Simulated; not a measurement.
# NaCl: properties of a relaxed candidate, part 4 of 4

The task, for NaCl: measure the bulk modulus from energies at several volumes.

DFT PBE, scalar-relativistic, plane waves, PAW. Earlier steps stand in the parts before.

### Step 7. Volume × 0.91

The input, input.yaml:

```yaml
crystal:
  lattice:
    - [-1.7962539944, 1.7962539944, 6.5946301429]
    - [1.7962539944, -1.7962539944, 6.5946301429]
    - [1.7962539944, 1.7962539944, -6.5946301429]
  atoms:
    - { symbol: Na, position: [0.2933633813, 0.2933633813, 0.0] }
    - { symbol: Na, position: [0.0433633813, 0.5433633813, 0.5] }
    - { symbol: Cl, position: [0.7066366187, 0.7066366187, 0.0] }
    - { symbol: Cl, position: [0.4566366187, 0.9566366187, 0.5] }
basis:
  ecutwfc: 420
kpoints:
  mp_grid: { grid: [10, 10, 10] }
hamiltonian:
  xc: pbe
scf:
  occupations: { method: gaussian, width: 0.02 }
output:
  forces: true
  stress: true
  eigenvalues: true
relax:
  adjacent_minimum: "off"
  f_tol: 0.01
  max_steps: 30
  cell: { stress_tol: 0.1, fix: [volume] }
```

Command:

```console
> dft run input.yaml --threads 1 --pin off --max-ram 2560MiB --backend cpu --events-out ev --progress --plain --runs-dir out
```

The log of the run, shortened:

```text
[...]
relax step   3: F+E_penalty+E_count = -5138.71895313 eV  Δ(F+E_penalty+E_count) = -5.830e-8 eV  max|allowed force component| = 6.637e-3 eV/Å  Δτ_max = 0.0000 Å  P = +2.714 GPa  Ω = 85.111 Å³  fix = [volume]  reactions: volume +2.714 GPa  stress off target by 3.39e-2 GPa on what of the [...]
SCF converged after 6 iterations
Free energy (F): -5138.718953 eV
[...]
E sigma→0 (E₀):  -5138.718953 eV
[...]
    - [1.7982905499054527, -1.7982905499054527, 6.579701826191665]
    - [1.7982905499054527, 1.7982905499054527, -6.579701826191665]
  atoms:
    - { symbol: Na, position: [0.2934512663870581, 0.2934512663870581, -3.0940009369501457e-19] }
    - { symbol: Na, position: [0.04345126638705805, 0.543451266387058, 0.5] }
    - { symbol: Cl, position: [0.706548733612942, 0.706548733612942, -9.585731223516332e-19] }
    - { symbol: Cl, position: [0.45654873361294185, 0.956548733612942, 0.5] }
```

Run time: 36 s. Hardware: 1 thread of Arm Neoverse V2, shared host; peak memory 0.46 GiB.

### Step 8. Volume × 1.10

The input, input.yaml:

```yaml
crystal:
  lattice:
    - [-1.9068058972, 1.9068058972, 7.0739869963]
    - [1.9068058972, -1.9068058972, 7.0739869963]
    - [1.9068058972, 1.9068058972, -7.0739869963]
  atoms:
    - { symbol: Na, position: [0.2927755062, 0.2927755062, 0.0] }
    - { symbol: Na, position: [0.0427755062, 0.5427755062, 0.5] }
    - { symbol: Cl, position: [0.7072244938, 0.7072244938, 0.0] }
    - { symbol: Cl, position: [0.4572244938, 0.9572244938, 0.5] }
basis:
  ecutwfc: 420
kpoints:
  mp_grid: { grid: [10, 10, 10] }
hamiltonian:
  xc: pbe
scf:
  occupations: { method: gaussian, width: 0.02 }
output:
  forces: true
  stress: true
  eigenvalues: true
relax:
  adjacent_minimum: "off"
  f_tol: 0.01
  max_steps: 30
  cell: { stress_tol: 0.1, fix: [volume] }
```

Command:

```console
> dft run input.yaml --threads 1 --pin off --max-ram 2560MiB --backend cpu --events-out ev --progress --plain --runs-dir out
```

The log of the run, shortened:

```text
[...]
relax step   4: F+E_penalty+E_count = -5138.72856743 eV  Δ(F+E_penalty+E_count) = -2.118e-7 eV  max|allowed force component| = 2.565e-3 eV/Å  Δτ_max = 0.0000 Å  P = -1.734 GPa  Ω = 102.881 Å³  fix = [volume]  reactions: volume -1.734 GPa  stress off target by 1.25e-2 GPa on what of the [...]
SCF converged after 5 iterations
Free energy (F): -5138.728567 eV
[...]
E sigma→0 (E₀):  -5138.728567 eV
[...]
    - [1.903679885390965, -1.903679885390965, 7.09723830353453]
    - [1.903679885390965, 1.903679885390965, -7.09723830353453]
  atoms:
    - { symbol: Na, position: [0.2920071214290902, 0.2920071214290902, 3.0334100260450753e-34] }
    - { symbol: Na, position: [0.04200712142909026, 0.5420071214290902, 0.5] }
    - { symbol: Cl, position: [0.7079928785709098, 0.7079928785709098, 4.917783492873978e-34] }
    - { symbol: Cl, position: [0.4579928785709098, 0.9579928785709098, 0.5] }
```

Run time: 63 s. Hardware: 1 thread of Arm Neoverse V2, shared host; peak memory 0.5 GiB.

### Step 9. Variant: ecutwfc 200 eV

The input, input.yaml:

```yaml
crystal:
  lattice:
    - [-1.9036798854, 1.9036798854, 7.0972383035]
    - [1.9036798854, -1.9036798854, 7.0972383035]
    - [1.9036798854, 1.9036798854, -7.0972383035]
  atoms:
    - { symbol: Na, position: [0.2920071214, 0.2920071214, 0.0] }
    - { symbol: Na, position: [0.0420071214, 0.5420071214, 0.5] }
    - { symbol: Cl, position: [0.7079928786, 0.7079928786, 0.0] }
    - { symbol: Cl, position: [0.4579928786, 0.9579928786, 0.5] }
basis:
  ecutwfc: "200 eV"
kpoints:
  mp_grid: { grid: [10, 10, 10] }
hamiltonian:
  xc: pbe
scf:
  occupations: { method: gaussian, width: 0.02 }
output:
  forces: true
  eigenvalues: true
  stress: true
```

Command:

```console
> dft run input.yaml --threads 1 --pin off --max-ram 2560MiB --backend cpu --events-out ev --progress --plain --runs-dir out
```

The log of the run, shortened:

```text
Warning: basis.ecutwfc = 200 eV is below the records' recommended 420 eV, and the density's cutoff is lower with it unless basis.ecutrho_ratio is high enough to keep the records' density cutoff: compare with a run at a higher cutoff
Warning: RAYON_NUM_THREADS=1 ignored (pool sized by the plan → 1); use --threads N
[...]
Pseudopotentials: kind: paw
Pseudopotential: Na, paw, valence charge 9, recommended cutoff 420 eV (normal), Na.paw
Pseudopotential: Cl, paw, valence charge 7, recommended cutoff 420 eV (normal), Cl.paw
Functional definition: PBE
[...]
  atom   3  Cl    -0.00000000     0.00000000    -0.01937438
  atom   4  Cl     0.00000000     0.00000000    -0.01937438
[...]
--- Stress (GPa, compression-positive) ---
       -2.050137       0.000000      -0.000000
        0.000000      -2.050137       0.000000
       -0.000000       0.000000      -2.069714
  P = ⅓ Tr σ = -2.0567 GPa (-20.567 kbar)
--- Band table (eV; the first three rows and the last of 102) ---
  k-point 0: bands = ["-50.4168", "-50.4086", "-22.0970", "-22.0531", "-22.0531", "-22.0277", "-22.0277", "-21.9578", "-12.1922", "-11.9922", "-1.3228", "0.2273", "0.2273", "0.2512", "0.3418", "0.3418", "4.6000", "7.2574", "8.7320", "9.9303"]
[...]
```

Wall time 4.5 s (1 thread of Arm Neoverse V2, shared host); peak memory 0.32 GiB.

```tsv
run	ending	energy change	pressure (GPa)	gap (eV)	force (eV/Å)	cycles	time
step 8	converged	0	-1.7	4.16	0.00	-	63 s
variant	converged	+1.64 eV/atom	-2.1	4.09	0.02	6	4.5 s
```

Changing the cutoff moves the energy by +1.64 eV/atom, and the pressure goes from -1.7 to -2.1 GPa and the gap on the mesh goes from 4.16 to 4.09 eV. The lower cutoff gives the higher energy: the smaller basis describes the state less well. The log warns that the cutoff is under what these potentials recommend, so the shift is basis error. The variant is not converged in its settings.

### Step 10. The cell scaled to 0.88 of its volume

The input, input.yaml:

```yaml
crystal:
  lattice:
    - [-1.7783078898, 1.7783078898, 6.5065879763]
    - [1.7783078898, -1.7783078898, 6.5065879763]
    - [1.7783078898, 1.7783078898, -6.5065879763]
  atoms:
    - { symbol: Na, position: [0.2934512664, 0.2934512664, 0.0] }
    - { symbol: Na, position: [0.0434512664, 0.5434512664, 0.5] }
    - { symbol: Cl, position: [0.7065487336, 0.7065487336, 0.0] }
    - { symbol: Cl, position: [0.4565487336, 0.9565487336, 0.5] }
basis:
  ecutwfc: 420
kpoints:
  mp_grid: { grid: [10, 10, 10] }
hamiltonian:
  xc: pbe
scf:
  occupations: { method: gaussian, width: 0.02 }
output:
  forces: true
  stress: true
  eigenvalues: true
relax:
  adjacent_minimum: "off"
  f_tol: 0.01
  max_steps: 30
  cell: { stress_tol: 0.1, fix: [volume] }
```

Command:

```console
> dft run input.yaml --threads 1 --pin off --max-ram 2560MiB --backend cpu --events-out ev --progress --plain --runs-dir out
```

The log of the run, shortened:

```text
[...]
relax step   3: F+E_penalty+E_count = -5138.66077971 eV  Δ(F+E_penalty+E_count) = +2.343e-7 eV  max|allowed force component| = 5.815e-3 eV/Å  Δτ_max = 0.0000 Å  P = +3.974 GPa  Ω = 82.305 Å³  fix = [volume]  reactions: volume +3.974 GPa  stress off target by 3.29e-2 GPa on what of the [...]
SCF converged after 7 iterations
Free energy (F): -5138.660780 eV
[...]
E sigma→0 (E₀):  -5138.660780 eV
[...]
    - [1.7802395885027937, -1.7802395885027937, 6.492475326982046]
    - [1.7802395885027937, 1.7802395885027937, -6.492475326982046]
  atoms:
    - { symbol: Na, position: [0.2935046804238572, 0.2935046804238572, 6.799320973127966e-35] }
    - { symbol: Na, position: [0.04350468042385718, 0.5435046804238571, 0.5] }
    - { symbol: Cl, position: [0.7064953195761428, 0.7064953195761428, -3.205280976827651e-34] }
    - { symbol: Cl, position: [0.4564953195761427, 0.9564953195761428, 0.49999999999999994] }
```

It took 36 s on 1 thread of Arm Neoverse V2, shared host; peak memory 0.45 GiB.

### Step 11. Energy against volume

```tsv
volume (Å³/atom)	energy above the lowest point (meV/atom)	pressure (GPa)	gap on the mesh (eV)
20.576	30.8	3.97	4.88
21.278	16.3	2.71	4.76
21.979	6.8	1.65	4.64
22.681	1.6	0.76	4.53
23.382	0.0	0.00	4.43
24.084	1.4	-0.64	4.34
24.785	5.4	-1.16	4.26
25.720	13.9	-1.73	4.16
```

### Step 12. What came out

This closing draws on all 4 parts.

| quantity | value |
| --- | --- |
| equilibrium volume of the fit | 23.39 Å³/atom |
| bulk modulus | 23 GPa |
| its pressure derivative | 4.8 |

What this shows: The fit puts the minimum at 23.39 Å³/atom with B = 23 GPa and B' = 4.8. The gap on the mesh goes from 4.88 eV at the smallest volume to 4.16 eV at the largest.
